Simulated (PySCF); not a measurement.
**CH4BF2Ga (SMILES FB[CH2][GaH][F]) at 4 levels**

Wanted: a comparison of 4 runs (HF/STO-3G, HF/def2-SVP, HF/pcseg-2, SVWN5/pcseg-1) of CH4BF2Ga. Input form: a Python script.

Program for the calculation: PySCF 2.14.0.

### Step 1. The structure to begin with

CH4BF2Ga has 9 atoms, charge 0, and is taken as a singlet. As SMILES, `FB[CH2][GaH][F]`. Geometry: a GFN2-xTB relaxation, a rough one for these elements and not checked as a minimum. This is one conformer, not always the lowest.

Bond lengths: F1–B2 1.352 Å, B2–C3 1.540 Å, C3–Ga4 2.069 Å, Ga4–F5 1.760 Å, B2–H6 1.169 Å, C3–H7 1.087 Å, C3–H8 1.096 Å, Ga4–H9 1.546 Å. Some angles: F1–B2–C3 112.0°, B2–C3–Ga4 95.8°, C3–Ga4–F5 116.4°, F1–B2–H6 116.6°, C3–B2–H6 131.1°, B2–C3–H7 119.1°, B2–C3–H8 112.8°, Ga4–C3–H7 120.9°, Ga4–C3–H8 97.5°, C3–Ga4–H9 134.2°.

### Step 2. Energy and forces at HF/STO-3G (run 1)

File run.py:

```python
import pyscf.grad
from pyscf import gto, scf

system = gto.M(
    atom='''
F      0.804500     1.567650    -0.025210
B      1.318810     0.361420     0.305560
C      0.450950    -0.798950    -0.216100
Ga    -1.363780     0.148840     0.080630
F     -2.625160    -0.192260    -1.097830
H      2.257200     0.365690     1.003050
H      0.625770    -1.802400     0.163970
H      0.413410    -0.842120    -1.310930
H     -1.881710     1.192140     1.096850
''',
    verbose=3,
    max_memory=1860,
    charge=0,
    spin=0,
    basis='sto-3g',
)

mf = scf.RHF(system)
mf.conv_tol = 1e-10
mf.kernel()
if not mf.converged:
    mf = mf.newton().run(mf.mo_coeff, mf.mo_occ)

e_final = mf.e_tot
print('E = %.10f Eh' % e_final)
grad = mf.Gradients().kernel()
mf.analyze()
```

Run with:

```
$ OMP_NUM_THREADS=1 python run.py
```

What it wrote:

```text
converged SCF energy = -2161.10613258483
E = -2161.1061325848 Eh
--------------- RHF gradients ---------------
         x                y                z
0 F    -0.0099516962     0.0240579891    -0.0046738625
1 B     0.0067570575    -0.0322337856     0.0079304856
2 C     0.0589390440    -0.0162495100     0.0065032708
3 Ga     0.0247428059    -0.0027720560    -0.0011646688
4 F    -0.0529987429    -0.0123390887    -0.0410103777
5 H     0.0013424169     0.0049590101     0.0020949973
6 H     0.0034177710    -0.0080228518    -0.0006839225
7 H    -0.0122225299     0.0011646434    -0.0083295217
8 H    -0.0200261264     0.0414356495     0.0393335994
----------------------------------------------
**** MO energy ****
MO #1   energy= -374.584111356794  occ= 2
MO #2   energy= -46.6544647917847  occ= 2
MO #3   energy= -41.8760029092238  occ= 2
MO #4   energy= -41.87129885501    occ= 2
MO #5   energy= -41.8701931359471  occ= 2
MO #6   energy= -25.9569558336353  occ= 2
MO #7   energy= -25.8027071492862  occ= 2
MO #8   energy= -10.971689441086   occ= 2
MO #9   energy= -7.44953055799136  occ= 2
MO #10  energy= -5.7622089609865   occ= 2
MO #11  energy= -3.91146077454514  occ= 2
MO #12  energy= -3.90505796217786  occ= 2
MO #13  energy= -3.9049569438543   occ= 2
MO #14  energy= -1.51335679679843  occ= 2
MO #15  energy= -1.38188745647787  occ= 2
MO #16  energy= -0.888982437505852 occ= 2
MO #17  energy= -0.65465662076494  occ= 2
MO #18  energy= -0.60162893524367  occ= 2
MO #19  energy= -0.550259456145942 occ= 2
MO #20  energy= -0.517324475486675 occ= 2
MO #21  energy= -0.501919518183527 occ= 2
MO #22  energy= -0.48603826300116  occ= 2
MO #23  energy= -0.434443141325448 occ= 2
MO #24  energy= -0.416589048014919 occ= 2
MO #25  energy= -0.398834381177366 occ= 2
MO #26  energy= -0.397576221112365 occ= 2
MO #27  energy= -0.341630444039127 occ= 2
MO #28  energy= -0.319197032028223 occ= 2
MO #29  energy= -0.312758823495002 occ= 2
MO #30  energy= -0.289055883370059 occ= 2
MO #31  energy= -0.284855894540492 occ= 2
MO #32  energy= -0.260897283986206 occ= 2
MO #33  energy= 0.204163978132836  occ= 0
MO #34  energy= 0.271321128798196  occ= 0
MO #35  energy= 0.370166683651578  occ= 0
MO #36  energy= 0.477813984387877  occ= 0
MO #37  energy= 0.631134839863352  occ= 0
MO #38  energy= 0.662298623685588  occ= 0
MO #39  energy= 0.685522872144479  occ= 0
MO #40  energy= 0.748609100119241  occ= 0
MO #41  energy= 0.78284760486707   occ= 0
MO #42  energy= 0.911986768308016  occ= 0
 ** Mulliken atomic charges  **
charge of    0F =     -0.10666
charge of    1B =      0.22378
charge of    2C =     -0.24368
charge of    3Ga =      0.43553
charge of    4F =     -0.22640
charge of    5H =     -0.06454
charge of    6H =      0.03607
charge of    7H =      0.04267
charge of    8H =     -0.09678
Dipole moment(X, Y, Z, Debye):  1.06097, -0.39901,  0.31918
```

Run time: 6.3 s. Hardware: 1 thread of Intel Xeon at 2.50GHz (Skylake/Cascade Lake), shared host; peak memory 0.12 GiB.

### Step 3. Energy and forces at HF/def2-SVP (run 2)

File start.xyz:

```xyz
9

F      0.804500     1.567650    -0.025210
B      1.318810     0.361420     0.305560
C      0.450950    -0.798950    -0.216100
Ga    -1.363780     0.148840     0.080630
F     -2.625160    -0.192260    -1.097830
H      2.257200     0.365690     1.003050
H      0.625770    -1.802400     0.163970
H      0.413410    -0.842120    -1.310930
H     -1.881710     1.192140     1.096850
```

File run.py:

```python
# FB[CH2][GaH][F]
import pyscf.grad
from pyscf import gto, scf

mol = gto.M(
    atom='start.xyz',
    max_memory=1860,
    basis='def2-svp',
    verbose=4,
)

mf = scf.RHF(mol)
mf.conv_tol = 1e-10
mf.kernel()
if not mf.converged:
    mf = mf.newton().run(mf.mo_coeff, mf.mo_occ)

etot = mf.e_tot
print('E(%s) = %.9f' % ('HF', etot))
grad = mf.Gradients().kernel()
dip = mf.dip_moment()
pop, q = mf.mulliken_pop()
```

Run with:

```
$ OMP_NUM_THREADS=1 python run.py
```

What it wrote:

```text
PySCF version 2.14.0

[... 65 lines left out ...]
converged SCF energy = -2186.64416709394
[... 12 lines left out ...]
Dipole moment(X, Y, Z, Debye):  2.50492, -1.03527,  1.47572
[... 118 lines left out ...]
charge of    8H =     -0.17473
```

It took 33 s on 1 thread of Intel Xeon at 2.50GHz (Skylake/Cascade Lake), shared host; peak memory 0.25 GiB.

Run 3 isn't shown in full; the table further down has it.

### Step 4. Energy and forces at SVWN5/pcseg-1 (run 4)

File run.py:

```python
from pyscf import gto, dft

molecule = gto.M(
    atom=[
    ('F', (0.804500, 1.567650, -0.025210)),
    ('B', (1.318810, 0.361420, 0.305560)),
    ('C', (0.450950, -0.798950, -0.216100)),
    ('Ga', (-1.363780, 0.148840, 0.080630)),
    ('F', (-2.625160, -0.192260, -1.097830)),
    ('H', (2.257200, 0.365690, 1.003050)),
    ('H', (0.625770, -1.802400, 0.163970)),
    ('H', (0.413410, -0.842120, -1.310930)),
    ('H', (-1.881710, 1.192140, 1.096850)),
],
    max_memory=1860,
    spin=0,
    basis='pcseg-1',
    verbose=4,
)

mf = dft.RKS(molecule, xc='svwn')
mf.conv_tol = 1e-10
mf.grids.level = 5
mf.kernel()
if not mf.converged:
    mf = mf.newton().run(mf.mo_coeff, mf.mo_occ)

e_final = mf.e_tot
print('E = %.10f Eh' % e_final)
grad = mf.nuc_grad_method().kernel()
dip = mf.dip_moment()
pop, q = mf.mulliken_pop()
```

Run with:

```
$ OMP_NUM_THREADS=1 python run.py
```

What it wrote:

```text
PySCF version 2.14.0

[... 83 lines left out ...]
converged SCF energy = -2184.79621273528
[... 13 lines left out ...]
Dipole moment(X, Y, Z, Debye):  1.97308, -0.86024,  1.12411
[... 113 lines left out ...]
charge of    8H =     -0.03299
```

Run time: 95 s. Hardware: 1 thread of Intel Xeon at 2.50GHz (Skylake/Cascade Lake), shared host; peak memory 0.57 GiB.

### Step 5. All runs side by side

```tsv
run	level	integration grid	energy (Eh)	dipole moment (D)	HOMO energy (eV)	LUMO energy (eV)	wall time
1	HF/STO-3G	–	-2161.106133	1.18	-7.10	5.56	6.3 s
2	HF/def2-SVP	–	-2186.644167	3.09	-11.20	1.93	33 s
3	HF/pcseg-2	–	-2187.211031	3.13	-11.17	1.51	16 min
4	SVWN5/pcseg-1	5	-2184.796213	2.43	-7.24	-2.38	95 s
```

### Step 6. Results

| quantity | value |
| --- | --- |
| run 4: total energy | -2184.79621 Eh |
| run 4: dipole moment | 2.43 D |
| run 4: HOMO energy | -7.24 eV |
| run 4: LUMO energy | -2.38 eV |
| run 4: HOMO–LUMO gap | 4.86 eV |
| run 4: largest force on an atom | 1.693 eV/Å |

In words: The dipole moment (its size) runs from 1.18 D (HF/STO-3G) to 3.13 D (HF/pcseg-2). The HOMO–LUMO gap runs from 4.86 eV (SVWN5/pcseg-1) to 13.13 eV (HF/def2-SVP). The two ends differ in method and basis. In run 1 the basis is minimal, so the values are rough. All runs together took 18 min, the longest 16 min.
